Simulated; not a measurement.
**Cu (diamond type): how the settings move a single-point run**

Aim: see which settings change the result for Cu (diamond type), by how much, and at what cost.

Program: an electronic-structure code. Level of theory: reference: DFT, PBEsol, all-electron PAW with datasets made for the crystal, scalar-relativistic. These are calculated values, not measurements.

### 1 Starting point

The structure is cubic, space group Fd-3m (No. 227). Conventional cell: a = 4.153 Å, b = 4.153 Å, c = 4.153 Å, α = 90.00°, β = 90.00°, γ = 90.00°. Around Cu (site symmetry -43m) lie 4 Cu at 1.80 Å.

Structure file:

```xyz
2
Lattice="0.0000 2.0763 2.0763 2.0763 0.0000 2.0763 2.0763 2.0763 0.0000" Properties=species:S:1:pos:R:3 pbc="T T T"
Cu   -0.5191   -0.5191   -0.5191
Cu    0.5191    0.5191    0.5191
```

### 2 Reference

Contents of input.yaml:

```yaml
crystal:
  lattice:
    - [0.0, 2.0762657668, 2.0762657668]
    - [2.0762657668, 0.0, 2.0762657668]
    - [2.0762657668, 2.0762657668, 0.0]
  atoms:
    - { symbol: Cu, position: [-0.125, -0.125, -0.125] }
    - { symbol: Cu, position: [0.125, 0.125, 0.125] }
kpoints:
  mp_grid: { grid: [14, 14, 14] }
scf:
  occupations: { method: fermi_dirac, width: 0.1 }
hamiltonian:
  xc: pbesol
  pseudopotentials: { kind: all_electron, datasets: crystal }
output:
  forces: true
  stress: true
  eigenvalues: true
```

Run with:

```sh
$ dft run input.yaml --threads 1 --pin off --max-ram 2048MiB --backend cpu --events-out ev --progress --plain --runs-dir out
```

Excerpt of the output:

```text
[...]
Basis set: ecut = 720 eV, 749 PW (Γ), exchange–correlation on 54×54×54 points (8 copies of the dense FFT grid, shifted against one another)
[...]
k-points: 104 of 2744
[...]
SCF iter   1: F=—  HF=-89987.260054 eV  |F-HF|=—  |Δ(HF+E_count)|=         —  Δρ=2.17e-1  dr2=4.86e0  ethr=2.19e-2  ⟨swp⟩=2.1  Hψ=9291  notcnv=0
preconditioner: auto → none  [metal: Δε(μ)=0.202 eV  Ē_g=12.486 eV  σ=0.100 eV  W_gap=0.41  n_scr=8 (ndim 8)  ℏωp=41.2 eV  f_vac=0.000  D(μ)=0.51/eV (n_scr^D=0)  sad-step TF]
[...]
SCF iter   2: F=—  HF=-89986.342926 eV  |F-HF|=—  |Δ(HF+E_count)|=   9.17e-1  Δρ=3.89e-2  dr2=7.47e-2  ethr=3.52e-4  ⟨swp⟩=3.1  Hψ=6768  notcnv=0  defer=9
[...]
SCF iter   7: F=—  HF=-89986.151141 eV  |F-HF|=—  |Δ(HF+E_count)|=   1.32e-6  Δρ=3.22e-5  dr2=6.44e-8  ethr=2.69e-8  ⟨swp⟩=3.0  Hψ=3122  notcnv=0
SCF iter   8: F=-89986.151141 eV  HF=-89986.151141 eV  |F-HF|=7.28e-11  |Δ(HF+E_count)|=   2.02e-9  Δρ=1.86e-6  dr2=6.17e-11  ethr=2.93e-10  ⟨swp⟩=3.0  Hψ=3842  notcnv=0
[...]
SCF converged after 8 iterations
Free energy (F): -89986.151142 eV
[...]
E sigma→0 (E₀):  -89986.143132 eV
[...]
Fermi energy:    24.023645 eV
[...]
  P = ⅓ Tr σ = 251.0784 GPa (2510.784 kbar)
[...]
```

Run time: 16 s. Hardware: 1 thread of Arm Neoverse V1, shared host; peak memory 0.57 GiB.

### 3 Changed: occupations.method tetrahedron_uncorrected, xc rpbe, width left out

Changes to input.yaml since step 2:

```diff
@@ -11,5 +11,5 @@
 scf:
-  occupations: { method: fermi_dirac, width: 0.1 }
+  occupations: { method: tetrahedron_uncorrected }
 hamiltonian:
-  xc: pbesol
+  xc: rpbe
   pseudopotentials: { kind: all_electron, datasets: crystal }
```

Run with:

```sh
$ dft run input.yaml --threads 1 --pin off --max-ram 2048MiB --backend cpu --events-out ev --progress --plain --runs-dir out
```

The program printed (excerpt; [...] marks lines left out):

```text
[...]
Pseudopotentials: kind: all_electron
Pseudopotential: Cu, paw, valence charge 19, recommended cutoff 720 eV (normal), Koelling and Harmon's equation, gaussian nucleus
Functional definition: RPBE
[...]
davidson cushion auto → on  (no smearing: the cushion is to keep the highest requested band from converging to the state above it; pin scf.eigensolver.cushion to override)
Crystal: 2 atoms, lattice volume = 17.901 Å³
Basis set: ecut = 720 eV, 749 PW (Γ), exchange–correlation on 54×54×54 points (8 copies of the dense FFT grid, shifted against one another)
Bands: 15, of which v1, the nominal top of the filled ones, is band 11 counted from 1 (10 counted from 0)
Symmetry: 48 space group operations
Space group: Fd-3m (ITA 227), of the structure as read, at distance tolerance 2.6e-5 Å
k-points: 104 of 2744
[...]
SCF iter   1: F=—  HF=-90069.054088 eV  |F-HF|=—  |Δ(HF+E_count)|=         —  Δρ=1.80e-1  dr2=3.47e0  ethr=1.56e-2  ⟨swp⟩=2.2  Hψ=10049  notcnv=0
[...]
SCF iter   8: F=-90068.265896 eV  HF=-90068.265896 eV  |F-HF|=1.00e-9  |Δ(HF+E_count)|=   1.24e-7  Δρ=3.48e-6  dr2=3.05e-10  ethr=6.91e-11  ⟨swp⟩=3.1  Hψ=5106  notcnv=0  defer=5
[...]
SCF converged after 8 iterations
Free energy (F): -90068.265897 eV
[...]
E sigma→0 (E₀):  -90068.265897 eV
Entropy (-TS):   -0.000132 eV (-0.066 meV/atom)
Past the cutoff: the bands carry plane waves up to 1.75 times it, of which those up to 1.5 times it add -0.000140 eV an atom, each by itself; the spheres take 0.000160 eV an atom off the energy for waves past 1.75 times it
By the cutoff:   a pressure is off by up to 0.010 GPa (1.2 times the spheres' own share and the shells' term, over an atom's volume, and 0.004 GPa: a bound that held against runs at twice the plane waves)
Past the cutoffs: a stress includes 0.0065 GPa for waves and charges beyond them, in addition to the slope of what the spheres take
In the spheres:  the bands' charges fall short by 5.1e-7 e at most (sound up to 1e-3), those of shells solved beside the bands by 3.3e-8 e (sound up to 5e-4)
Fermi energy:    24.466755 eV
[...]
  The terms above E_closure are by the made datasets' own strengths, without shells solved beside the bands.
--- Forces (eV/Å), atoms counted from 1 ---
  atom   1  Cu    -0.00000000     0.00000000    -0.00000000
  atom   2  Cu     0.00000000     0.00000000    -0.00000000
[...]
--- Stress (GPa, compression-positive) ---
      272.843935      -0.000000      -0.000000
        0.000000     272.843935      -0.000000
       -0.000000       0.000000     272.843935
  P = ⅓ Tr σ = 272.8439 GPa (2728.439 kbar)
  It holds what live shells' own plane waves past their cutoff add
--- Band table (eV; the first three rows and the last of 104) ---
  k-point 0: bands = ["12.3317", "16.8555", "16.8555", "17.3191", "17.3191", "17.3191", "20.1016", "20.1016", "20.1016", "22.2222", "22.2222", "40.6340", "40.6340"]
[...]
```

Run time: 16 s. Hardware: 1 thread of Arm Neoverse V1, shared host; peak memory 0.58 GiB.

A change of functional puts the total energy on another scale; the pressure goes from 251.1 to 272.8 GPa. The smearing changed too.

### 4 Side by side

```csv
run,ending,energy change,pressure (GPa),gap (eV),force (eV/Å),cycles,time
reference,converged,-,251.1,0.00,0.00,8,16 s
"1: occupations.method tetrahedron_uncorrected, xc rpbe, width left out",converged,not comparable,272.8,0.00,0.00,8,16 s
```

Residual by cycle in the longest SCF loop of each run; runs are numbered as in the table. The quantity is the density residual dr2, in eV.

```csv
cycle,reference,run 1
1,4.86,3.47
2,0.0747,0.0738
3,0.0314,0.0355
4,0.00324,0.00296
5,5.9e-6,1.2e-4
6,7.7e-6,1.4e-6
7,6.4e-8,1.5e-8
8,6.2e-11,3.0e-10
```

**Reading.** Total energies don't compare across a change of functional; the pressure goes from 251.1 to 272.8 GPa. The smearing changed too. 
